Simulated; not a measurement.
# BP (flat sheet): nanoribbons

This session works out how edge energy and gap follow a ribbon's edge and width, starting from BP (flat sheet).

Method: DFT PBE, scalar-relativistic, plane waves, PAW.

## Step 1: The system as given

It takes space group P-6m2 (No. 187, hexagonal). The conventional cell has a = 3.214 Å, b = 3.214 Å, c = 23.800 Å, α = 90.00°, β = 90.00°, γ = 120.00°. Around B (site symmetry -6m2) lie 3 P at 1.86 Å. P (site symmetry -6m2) is surrounded by 3 B at 1.86 Å.

Coordinates:

```
CELL_PARAMETERS angstrom
3.21400 0.00000 0.00000
-1.60700 2.78340 0.00000
0.00000 0.00000 23.80000
ATOMIC_POSITIONS crystal
B 0.33333 0.66667 0.37815
P 0.66667 0.33333 0.37815
```

This sheet was relaxed beforehand with the same method; its gap on the mesh is 0.90 eV.

## Step 2: Building the zigzag ribbon, N = 5 with H caps, edge spins started parallel

The ribbon is cut from the relaxed sheet, periodic along c; N counts formula units a period. The edge energy is the mean of both edges over the sheet, -455.8419 eV an atom. Each H cap counts from half an H2 molecule (-15.872 eV in a separate run).

The cell holds 5 B, 5 P, 2 H: a = 23.700 Å, b = 9.300 Å, c = 3.214 Å, α = 90.00°, β = 90.00°, γ = 90.00°.

## Step 3: Relaxing it

Pressure and volume refer to the whole cell with its vacuum; only the period along c may change.

The input, input.yaml:

```yaml
crystal:
  lattice:
    - [23.7, 0.0, 0.0]
    - [0.0, 9.3, 0.0]
    - [0.0, 0.0, 3.2139963551]
  atoms:
    - { symbol: B, position: [0.2895398917, 0.5, 0.5], spin: 1.0 }
    - { symbol: B, position: [0.4069830348, 0.5, 1.0] }
    - { symbol: B, position: [0.5244261779, 0.5, 0.5] }
    - { symbol: B, position: [0.6418693209, 0.5, 1.0] }
    - { symbol: B, position: [0.759312464, 0.5, 0.5], spin: 1.0 }
    - { symbol: P, position: [0.2503921773, 0.5, 0.0], spin: 1.0 }
    - { symbol: P, position: [0.3678353204, 0.5, 0.5] }
    - { symbol: P, position: [0.4852784635, 0.5, 0.0] }
    - { symbol: P, position: [0.6027216066, 0.5, 0.5] }
    - { symbol: P, position: [0.7201647497, 0.5, 0.0], spin: 1.0 }
    - { symbol: H, position: [0.8095234345, 0.5, 0.5] }
    - { symbol: H, position: [0.1904765655, 0.5, 1.0] }
basis:
  ecutwfc: 420
kpoints:
  mp_grid: { grid: [1, 1, 17] }
hamiltonian:
  xc: pbe
scf:
  occupations: { method: gaussian, width: 0.05 }
output:
  forces: true
  stress: true
  eigenvalues: true
  populations: true
  write_density: true
  write_potential: true
  elf: true
  volumetric_format: npy
magnetization:
  spin_polarized: true
relax:
  adjacent_minimum: "off"
  f_tol: 0.02
  max_steps: 45
  cell: { fix: [a, b, alpha, beta, gamma], stress_tol: 0.03 }
```

The run is started by

```sh
$ dft run input.yaml --threads 4 --pin off --max-ram 11264MiB --backend cpu --events-out ev --progress --plain --runs-dir out
```

The log of the run, cut to the lines that bear on the results:

```text
Warning: RAYON_NUM_THREADS=4 ignored (pool sized by the plan → 4); use --threads N
[...]
Pseudopotentials: kind: paw
Pseudopotential: B, paw, valence charge 3, recommended cutoff 420 eV (normal), B.paw
Pseudopotential: P, paw, valence charge 5, recommended cutoff 420 eV (normal), P.paw
Pseudopotential: H, paw, valence charge 1, recommended cutoff 420 eV (normal), H.paw
Functional definition: PBE
[...]
Crystal: 12 atoms, lattice volume = 708.397 Å³
Basis set: ecut = 420 eV, 13899 PW (Γ), exchange–correlation on 320×128×48 points (8 copies of the dense FFT grid, shifted against one another)
Bands: 35, of which v1, the nominal top of the filled ones, is band 21 counted from 1 (20 counted from 0)
Symmetry: 4 space group operations
Space group: Pmm2 (ITA 25), of the structure as read, at distance tolerance 8.9e-5 Å
Magnetic group: BNS 25.57 (UNI 155), of the structure as read, at distance tolerance 8.9e-5 Å
k-points: 9 of 17
[...]
Starting moments: Σ|m| = 4 μB on 4 of 12 sites
[...]
SCF iter   1: F=—  HF=-4593.511757 eV  |F-HF|=—  |Δ(HF+E_count)|=         —  Δρ=2.50e-2 (↑2.00e-2 ↓2.50e-2)  dr2=1.62e1  dr2_m=6.08e-1  M=0.474 μB ∫|m|=0.867 μB  β_m=0.30  ethr=3.10e-3  ⟨swp⟩=13.6  Hψ=4830  notcnv=0  defer=8
[...]
spin=Collinear: Resta preconditioning applied to the charge; magnetization (m = ρ↑ − ρ↓) channel mixes plain (no charge-response kernel on spin).
[...]
spin-set hold released at iteration 8 (site moments contracting): the magnetisation degrees of freedom join the quasi-Newton model from the next iteration; the mixer history was flushed
[...]
WARN: the starting moments were not kept: the SCF closed with an absolute magnetisation of 1.5e-5 μB, where they sum to 4 μB in size (4 sites). That is at most 0.1 of that sum. Measured as dr2_m measures the in/out step, that magnetisation stands 1.2e-11 eV from none, at or under the [...]
relax step   1: F+E_penalty+E_count = -4589.63722132 eV  Δ(F+E_penalty+E_count) = +0.000e0 eV  max|allowed force component| = 1.010e0 eV/Å  Δτ_max = 0.0000 Å  P = -0.075 GPa  Ω = 708.397 Å³  fix = [a, b, alpha, beta, gamma]  reactions: a -0.138, b +0.013 GPa  (20 SCF iters, dr2 threshold [...]
relax step   2: F+E_penalty+E_count = -4589.66482364 eV  Δ(F+E_penalty+E_count) = -2.760e-2 eV  max|allowed force component| = 4.474e-1 eV/Å  Δτ_max = 0.0476 Å  P = -0.036 GPa  Ω = 710.491 Å³  energy of the carried Pulay correction = -3.386e-4 eV  fix = [a, b, alpha, beta, gamma]  [...]
[...]
```

## Step 4: The log goes on: zigzag ribbon, 5 formula units a period, edges capped with H, edge spins parallel

Output, continued, cut to the lines that bear on the results:

```text
SCF iter   1: F=—  HF=-4589.670737 eV  |F-HF|=—  |Δ(HF+E_count)|=         —  Δρ=4.90e-4 (↑4.03e-4 ↓4.90e-4)  dr2=4.10e-3  dr2_m=1.21e-4  M=0.000 μB ∫|m|=0.010 μB  β_m=0.30  ethr=9.12e-6  ⟨swp⟩=3.3  Hψ=3877  notcnv=0
[...]
spin=Collinear: Resta preconditioning applied to the charge; magnetization (m = ρ↑ − ρ↓) channel mixes plain (no charge-response kernel on spin).
[...]
relax step   3: F+E_penalty+E_count = -4589.66995945 eV  Δ(F+E_penalty+E_count) = -5.136e-3 eV  max|allowed force component| = 2.327e-2 eV/Å  Δτ_max = 0.0192 Å  P = +0.001 GPa  Ω = 709.371 Å³  energy of the carried Pulay correction = -1.577e-4 eV  fix = [a, b, alpha, beta, gamma]  [...]
relax step   4: F+E_penalty+E_count = -4589.66998879 eV  Δ(F+E_penalty+E_count) = -2.933e-5 eV  max|allowed force component| = 3.079e-3 eV/Å  Δτ_max = 0.0039 Å  P = +0.006 GPa  Ω = 709.606 Å³  energy of the carried Pulay correction = -1.956e-4 eV  fix = [a, b, alpha, beta, gamma]  [...]
WARN: The output density's exchange-correlation potential varies sharply where the density is thin. Do not read a vacuum level from v_tot or v_xc, or from such a field of the output density. On a cell that repeats whose density bears no net charge and no dipole along the vacuum's axis use [...]
    - { symbol: B, position: [0.6413803514387836, 0.5, 0.9999999999999998] }
    - { symbol: B, position: [0.7589318460418831, 0.5, 0.4999999999999999] }
    - { symbol: P, position: [0.25225734276819256, 0.5, 0.0] }
    - { symbol: P, position: [0.3675946689454981, 0.5, 0.4999999999999999] }
    - { symbol: P, position: [0.4847916724191039, 0.5, -2.5626663618343692e-144] }
    - { symbol: P, position: [0.6022591512840935, 0.5, 0.4999999999999999] }
    - { symbol: P, position: [0.7201756357745733, 0.5, -5.1253327236687384e-144] }
    - { symbol: H, position: [0.8093739380779779, 0.5, 0.4999999999999999] }
    - { symbol: H, position: [0.19278290985613428, 0.5, 0.9999999999999998] }
--- Löwdin populations: 12 sites ---
  site symbol       q [e]    m [muB]
     0      B      3.5799     0.0000
     1      B      3.5644     0.0000
     2      B      3.5627     0.0000
     3      B      3.5559     0.0000
     4      B      3.4109    -0.0000
     5      P      4.4985    -0.0000
     6      P      4.3445    -0.0000
     7      P      4.3360    -0.0000
     8      P      4.3389    -0.0000
     9      P      4.3638     0.0000
    10      H      0.8955     0.0000
    11      H      0.9551     0.0000
  spilling = 0.014143 (of n_electrons = 42.000000)
```

It took 71 s on 4 threads of Intel Xeon 6975P-C (Granite Rapids), shared host; peak memory 1.3 GiB.

The steps of the relaxation:

```tsv
step	energy from step 1 (eV/cell)	largest force component (eV/Å)	pressure (GPa)	volume (Å³)
1	0.0000	1.0103	-0.08	708.40
2	-0.0276	0.4474	-0.04	710.49
3	-0.0327	0.0233	0.00	709.37
4	-0.0328	0.0031	0.01	709.61
5	-0.0329	0.0031	0.01	709.61
```

Step 1 is the start. Step 5 repeats the geometry before on a plane-wave basis chosen anew for that cell, so the energy can jump there without any move; the table keeps such jumps.

| input's cell | before | after | change |
| --- | --- | --- | --- |
| a (Å) | 23.700 | 23.700 | +0.0 % |
| b (Å) | 9.300 | 9.300 | +0.0 % |
| c (Å) | 3.214 | 3.219 | +0.2 % |
| volume (Å³/atom) | 59.03 | 59.13 | +0.2 % |

Largest move: H12, 0.05 Å, apart from the change of the cell.

By site:

```tsv
atom	Löwdin electrons
B1	3.58
B2	3.56
B3	3.56
B4	3.56
B5	3.41
P6	4.50
P7	4.34
P8	4.34
P9	4.34
P10	4.36
H11	0.90
H12	0.95
```

The Löwdin counts miss 0.59 of the 42 electrons, which the atomic orbitals do not span, so they are no charges.

Density in a lattice plane of the grid's cell (edges 23.70 and 3.22 Å, at 0.500 of the third edge), which holds B and P and H.

Values in e/Å³, 6 rows by 12 columns:
```
0.00 0.00 0.08 0.66 0.16 0.67 0.94 0.26 0.56 0.80 0.02 0.00
0.00 0.00 0.02 0.56 0.58 0.35 0.87 0.61 0.19 0.93 0.10 0.00
0.00 0.00 0.01 0.37 0.99 0.25 0.67 0.63 0.10 0.54 0.23 0.00
0.00 0.00 0.02 0.56 0.58 0.35 0.87 0.61 0.19 0.93 0.10 0.00
0.00 0.00 0.08 0.66 0.16 0.67 0.94 0.26 0.56 0.80 0.02 0.00
0.00 0.00 0.17 0.07 0.07 0.58 0.32 0.13 0.97 0.57 0.01 0.00
```
Columns run along the first of these edges and rows up along the second, over one cell in 12 and 6 even steps from the bottom left corner. Atoms in the plane (fractional): B at (0.29, 0.50), B at (0.41, 0.00), B at (0.52, 0.50), B at (0.64, 0.00), B at (0.76, 0.50), P at (0.25, 0.00), P at (0.37, 0.50), P at (0.48, 1.00), P at (0.60, 0.50), P at (0.72, 1.00), H at (0.81, 0.50), H at (0.19, 0.00).

ELF in the same plane.

Values, 6 rows by 12 columns:
```
0.00 0.00 0.97 0.47 0.22 0.51 0.85 0.40 0.70 0.88 0.43 0.00
0.00 0.00 0.31 0.80 0.77 0.58 0.90 0.51 0.27 0.82 0.99 0.01
0.00 0.00 0.01 0.52 0.94 0.34 0.46 0.45 0.08 0.06 1.00 0.03
0.00 0.00 0.31 0.80 0.77 0.58 0.90 0.51 0.27 0.82 0.99 0.01
0.00 0.00 0.97 0.47 0.22 0.51 0.85 0.40 0.70 0.88 0.43 0.00
0.00 0.00 1.00 0.02 0.04 0.15 0.05 0.15 0.85 0.44 0.00 0.00
```
Columns run along the first of these edges and rows up along the second, over one cell in 12 and 6 even steps from the bottom left corner. Atoms in the plane (fractional): B at (0.29, 0.50), B at (0.41, 0.00), B at (0.52, 0.50), B at (0.64, 0.00), B at (0.76, 0.50), P at (0.25, 0.00), P at (0.37, 0.50), P at (0.48, 1.00), P at (0.60, 0.50), P at (0.72, 1.00), H at (0.81, 0.50), H at (0.19, 0.00).

Both are smooth fields of the valence electrons: close to the nuclei they are not physical.

Outside the cores ELF peaks at 1.00 at H; 0.95 on the B–P line, 0.9 Å from B.

## Step 5: The same system, input altered

The input, input.yaml:

```yaml
crystal:
  lattice:
    - [23.7, 0.0, 0.0]
    - [0.0, 9.3, 0.0]
    - [0.0, 0.0, 3.2194799464]
  atoms:
    - { symbol: B, position: [0.2888220553, 0.5, 0.5], spin: 1.0 }
    - { symbol: B, position: [0.4063493711, 0.5, 1.0] }
    - { symbol: B, position: [0.5238042638, 0.5, 0.5] }
    - { symbol: B, position: [0.6413803514, 0.5, 1.0] }
    - { symbol: B, position: [0.758931846, 0.5, 0.5], spin: 1.0 }
    - { symbol: P, position: [0.2522573428, 0.5, 0.0], spin: 1.0 }
    - { symbol: P, position: [0.3675946689, 0.5, 0.5] }
    - { symbol: P, position: [0.4847916724, 0.5, 0.0] }
    - { symbol: P, position: [0.6022591513, 0.5, 0.5] }
    - { symbol: P, position: [0.7201756358, 0.5, 0.0], spin: 1.0 }
    - { symbol: H, position: [0.8093739381, 0.5, 0.5] }
    - { symbol: H, position: [0.1927829099, 0.5, 1.0] }
basis:
  ecutwfc: 420
kpoints:
  mp_grid: { grid: [1, 1, 17] }
hamiltonian:
  xc: pbe
scf:
  occupations: { method: fermi_dirac, width: 0.3 }
  n_extra_bands: 0
  max_iter: 60
output:
  forces: true
  eigenvalues: true
  stress: true
magnetization:
  spin_polarized: true
```

The run is started by

```sh
$ dft run input.yaml --threads 4 --pin off --max-ram 11264MiB --backend cpu --events-out ev --progress --plain --runs-dir out
```

The log of the run:

```text
Error: inconsistent input (scf.n_extra_bands): n_bands = 21 cannot host the net starting moment |Σ_I m_I| = 4.0000 μB: with N_el = 42 the majority spin channel must hold (N_el + |M|)/2 = 23.0000 electrons at no more than one per band — at least 23 bands (21 bands cap the reachable moment at 2·n_bands − N_el = 0.0000 μB); raise scf.n_extra_bands until at least 23 bands are solved (omitted, it auto-derives to 42)
```

Wall time 0.04 s (4 threads of Intel Xeon 6975P-C (Granite Rapids), shared host); peak memory 0.088 GiB.

## Step 6: Why it ended so

Nothing was computed: the input was turned down at the start. The line that matters: «inconsistent input (scf.n_extra_bands): n_bands = 21 cannot host the net starting moment |Σ_I m_I| = 4.0000 μB: with N_el = 42 the majority spin channel must hold (N_el + |M|)/2 = 23.0000 electrons at no more than one per band ...»

Look at the input: scf.n_extra_bands is 0. Too few bands are solved: occupations with a smearing or a moment need empty bands above the filled ones.

Remedy: delete scf.n_extra_bands (the default then holds).

Read-outs of the relaxation:

```
edge energy (eV/Å)   : 0.077
period (Å)           : 3.219
gap on the mesh (eV) : 1.23
moment (μB per cell) : 0.00
```

## Step 7: Outcome

| quantity | value |
| --- | --- |
| zigzag ribbon, N = 4 with H caps, edge spins started parallel (run before this session) | edge energy 0.076 eV/Å; period 3.221 Å; gap on the mesh 1.27 eV; moment 0.00 μB per cell |
| zigzag ribbon, N = 4 with H caps, edge spins started opposed (run before this session) | edge energy 0.076 eV/Å; period 3.221 Å; gap on the mesh 1.27 eV; moment 0.00 μB per cell |
| zigzag ribbon, N = 5 with H caps, edge spins started parallel | edge energy 0.077 eV/Å; period 3.219 Å; gap on the mesh 1.23 eV; moment 0.00 μB per cell |
| step 5, run with occupations.method fermi_dirac, occupations.width 0.3, n_extra_bands 0 (against step 3) | refused |

What this shows: The values of the edge energy lie too close together to rank. Every gap here exceeds that of the sheet (0.90 eV), as confinement of the electrons would have it. Semilocal functionals place such gaps too low. Each relaxation kept the symmetry of its start.
